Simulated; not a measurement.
# GeH2Cl− (SMILES [Cl][GeH2-]): levels of theory compared

Wanted: a comparison of 6 runs (UHF/STO-3G, SVWN5/STO-3G, UPBE0/STO-3G, revPBE/STO-3G, MP2/STO-3G, BCCD(T)/STO-3G) of GeH2Cl−. 

The results are computed with an electronic-structure code.

**1. The molecule**

GeH2Cl− has 4 atoms, charge -1, and is taken as a singlet. As SMILES, `[Cl][GeH2-]`. The Ge2–Cl1 distance was set to 2.901 Å, away from the relaxed value.

Bond lengths: Ge2–H3 1.756 Å, Ge2–H4 1.757 Å. Angles: H3–Ge2–H4 86.7°. A long bond or contact: Cl1–Ge2 2.901 Å.

**2. The energy at UHF/STO-3G (run 1)**

The input, in.yaml:

```yaml
crystal:
  periodic: [false, false, false]
  atoms:
    - symbol: Cl
      position_ang: [-1.966600, 0.688820, 1.308992]
    - symbol: Ge
      position_ang: [0.036260, -0.806600, -0.163840]
    - symbol: H
      position_ang: [0.151880, 0.384060, -1.448900]
    - symbol: H
      position_ang: [1.377880, 0.032810, 0.598330]
basis:
  gaussian:
    orbitals: STO-3G
total_charge: -1
magnetization:
  spin_polarized: true
  initial_magnetization: 0
hamiltonian:
  xc: hf
accuracy: high
```

On the command line:

```sh
$ dft run in.yaml --threads 1 --pin off --max-ram 2610MiB --events-out events.jsonl --progress --plain --runs-dir runs
```

The program printed:

```text
Warning: RAYON_NUM_THREADS=1 ignored (pool sized by the plan → 1); use --threads N
Functional definition: HF
  name "HF"
  exchange = exact_x
  correlation = 0
406 factors; integrals over basis functions are off by at most 8.7e-9 eV
mean field evaluation 1: about -68227.4385 eV, gradient 6.0e0 eV
mean field evaluation 2: about -68227.4659 eV, gradient 5.9e0 eV
mean field evaluation 4: about -68228.0579 eV, gradient 4.2e-1 eV
mean field evaluation 8: about -68228.0602 eV, gradient 9.5e-6 eV
mean field evaluation 16: about -68227.3343 eV, gradient 3.1e0 eV
mean field -68228.06022805 eV, -2507.3349667405 hartree, gradient 6.7e-9 eV, S^2 0.000000; 0 other end points of the search recorded, 0 dependent functions left out
reference -68228.06022805 eV, -2507.3349667405 hartree; 26, 26 occupied and 3, 3 virtual orbitals, 406 factors
Total energy: -68228.06022805 eV, -2507.3349667405 hartree
```

It took 0.3 s on 1 thread of Arm Neoverse V1, shared host.

**3. The energy at SVWN5/STO-3G (run 2)**

The input, input.yaml:

```yaml
crystal:
  periodic: [false, false, false]
  atoms:
    - {symbol: Cl, position_ang: [-1.966600, 0.688820, 1.308992]}
    - {symbol: Ge, position_ang: [0.036260, -0.806600, -0.163840]}
    - {symbol: H, position_ang: [0.151880, 0.384060, -1.448900]}
    - {symbol: H, position_ang: [1.377880, 0.032810, 0.598330]}
basis:
  gaussian:
    orbitals: STO-3G
hamiltonian:
  xc: {name: SVWN5}
accuracy: high
total_charge: -1
```

On the command line:

```sh
$ dft run input.yaml --threads 1 --pin off --max-ram 2610MiB --events-out events.jsonl --progress --plain --runs-dir runs
```

The program printed:

```text
Warning: RAYON_NUM_THREADS=1 ignored (pool sized by the plan → 1); use --threads N
Functional definition: SVWN5
  name "SVWN5"
  exchange = slater_x
  correlation = vwn5_c
406 factors; integrals over basis functions are off by at most 8.7e-9 eV
mean field evaluation 1: about -67902.7068 eV, gradient 2.8e2 eV
mean field evaluation 2: about -68076.5001 eV, gradient 5.5e1 eV
mean field evaluation 4: about -68115.7529 eV, gradient 7.0e1 eV
mean field evaluation 8: about -68115.7529 eV, gradient 7.0e1 eV
mean field evaluation 16: about -68147.2348 eV, gradient 1.7e-1 eV
mean field evaluation 32: about -68134.8377 eV, gradient 5.8e1 eV
mean field -68147.23587416 eV, -2504.3647265200 hartree, gradient 1.3e-8 eV, S^2 0.000000; 2 other end points of the search recorded, 0 dependent functions left out
reference -68147.23587595 eV, -2504.3647265856 hartree; 26, 26 occupied and 3, 3 virtual orbitals, 406 factors
Total energy: -68147.23587595 eV, -2504.3647265856 hartree
```

It took 1.2 s on 1 thread of Arm Neoverse V1, shared host; peak memory 0.091 GiB.

**4. The energy at UPBE0/STO-3G (run 3)**

The input, molecule.yaml:

```yaml
crystal:
  periodic: [false, false, false]
  atoms:
    - {symbol: Cl, position_ang: [-1.966600, 0.688820, 1.308992]}
    - {symbol: Ge, position_ang: [0.036260, -0.806600, -0.163840]}
    - {symbol: H, position_ang: [0.151880, 0.384060, -1.448900]}
    - {symbol: H, position_ang: [1.377880, 0.032810, 0.598330]}
basis:
  gaussian:
    orbitals: STO-3G
magnetization:
  spin_polarized: true
  initial_magnetization: 0
total_charge: -1
hamiltonian:
  xc: {name: PBE0}
accuracy: high
```

On the command line:

```sh
$ dft run molecule.yaml --threads 1 --pin off --max-ram 2610MiB --events-out events.jsonl --progress --plain --runs-dir runs
```

The program printed:

```text
Warning: RAYON_NUM_THREADS=1 ignored (pool sized by the plan → 1); use --threads N
Functional definition: PBE0
  name "PBE0"
  parameter a = 0.25
  parameter kappa = 0.804
  parameter beta = 0.06672455060314922
  exchange = (1 - a)*pbe_x(kappa = kappa, mu = beta*pi^2/3) + a*exact_x
  correlation = pbe_c(beta = beta)
406 factors; integrals over basis functions are off by at most 8.7e-9 eV
mean field evaluation 1: about -68270.1660 eV, gradient 1.3e1 eV
mean field evaluation 2: about -68269.2312 eV, gradient 1.6e1 eV
mean field evaluation 4: about -68271.9255 eV, gradient 6.3e-1 eV
mean field evaluation 8: about -68271.9073 eV, gradient 2.4e-2 eV
mean field evaluation 16: about -68271.9073 eV, gradient 4.1e-5 eV
mean field evaluation 32: about -68271.2794 eV, gradient 3.8e0 eV
mean field -68271.90734214 eV, -2508.9463184628 hartree, gradient 6.5e-8 eV, S^2 0.000000; 3 other end points of the search recorded, 0 dependent functions left out
reference -68271.90734352 eV, -2508.9463185135 hartree; 26, 26 occupied and 3, 3 virtual orbitals, 406 factors
Total energy: -68271.90734352 eV, -2508.9463185135 hartree
```

Wall time 3.3 s (1 thread of Arm Neoverse V1, shared host); peak memory 0.14 GiB.

Runs 4 to 5 aren't shown in full; the table further down has their settings and results.

**5. A single-point energy at BCCD(T)/STO-3G (run 6)**

Edit molecule.yaml of step 4 so:

```diff
@@ -8,10 +8,6 @@
 basis:
-  gaussian:
-    orbitals: STO-3G
-magnetization:
-  spin_polarized: true
-  initial_magnetization: 0
+  gaussian: {orbitals: STO-3G}
 total_charge: -1
-hamiltonian:
-  xc: {name: PBE0}
+correlation: {method: bccd_t, frozen_orbitals: {Cl: 5, Ge: 9, H: 0}}
 accuracy: high
+scf: {omitted_lower_state_checks: [cluster_reference, increment]}
```

On the command line:

```sh
$ dft run molecule.yaml --threads 1 --pin off --max-ram 2610MiB --events-out events.jsonl --progress --plain --runs-dir runs
```

The program printed, cut to the lines that bear on the results:

```text
Warning: RAYON_NUM_THREADS=1 ignored (pool sized by the plan → 1); use --threads N
[... 2 set-up lines as earlier in the session ...]
[...]
406 factors; integrals over basis functions are off by at most 8.7e-9 eV
[...]
mean field -68228.06022805 eV, -2507.3349667405 hartree, gradient 9.7e-9 eV, S^2 0.000000; 0 other end points of the search recorded, 0 dependent functions left out
14 core orbitals not correlated: weight in the atoms' cores, before any rotation towards them, 1.000 or more for the frozen orbitals, at most 0.000 for the correlated occupied ones
reference -68228.06022805 eV, -2507.3349667405 hartree; 12, 12 occupied and 3, 3 virtual orbitals, 406 factors
second order -1.13159457 eV of doubles, -0.00000000 eV of singles
cycle   1  -1.47929417 eV  change   -3.5e-1 eV  update   6.7e-2
[...]
cycle  23  -1.71227200 eV  change   -1.3e-9 eV  update  6.6e-10
perturbative correction -0.01050275 eV, -0.0003859689 hartree
Total energy: -68229.78300280 eV, -2507.3982775448 hartree
Checks for a lower state left out: cluster_reference, increment
```

Run time: 0.4 s. Hardware: 1 thread of Arm Neoverse V1, shared host.

**6. Overview of the runs**

| run | level | frozen core orbitals | energy (Eh) | wall time |
| --- | --- | --- | --- | --- |
| 1 | UHF/STO-3G | – | -2507.334967 | 0.3 s |
| 2 | SVWN5/STO-3G | – | -2504.364727 | 1.2 s |
| 3 | UPBE0/STO-3G | – | -2508.946319 | 3.3 s |
| 4 | revPBE/STO-3G | – | -2509.029812 | 1.9 s |
| 5 | MP2/STO-3G | 14 | -2507.376552 | 0.24 s |
| 6 | BCCD(T)/STO-3G | 14 | -2507.398278 | 0.4 s |

**7. Summary of results**

```
                                           quantity           value
                                run 6: total energy  -2507.39828 Eh
run 6: correlation energy (14 core orbitals frozen)       -63.3 mEh
                              run 6: (T) correction       -0.39 mEh
```

In words: Below the UHF energy at the same shape and in the same basis (STO-3G): MP2 -41.6 mEh; BCCD(T) -63.3 mEh. Totals of different functionals can't be ranked against each other. In runs 1, 2, 3, 4, 5, 6 the basis is minimal, so dipoles, gaps and forces are rough. All runs together took 7.3 s, the longest 3.3 s.
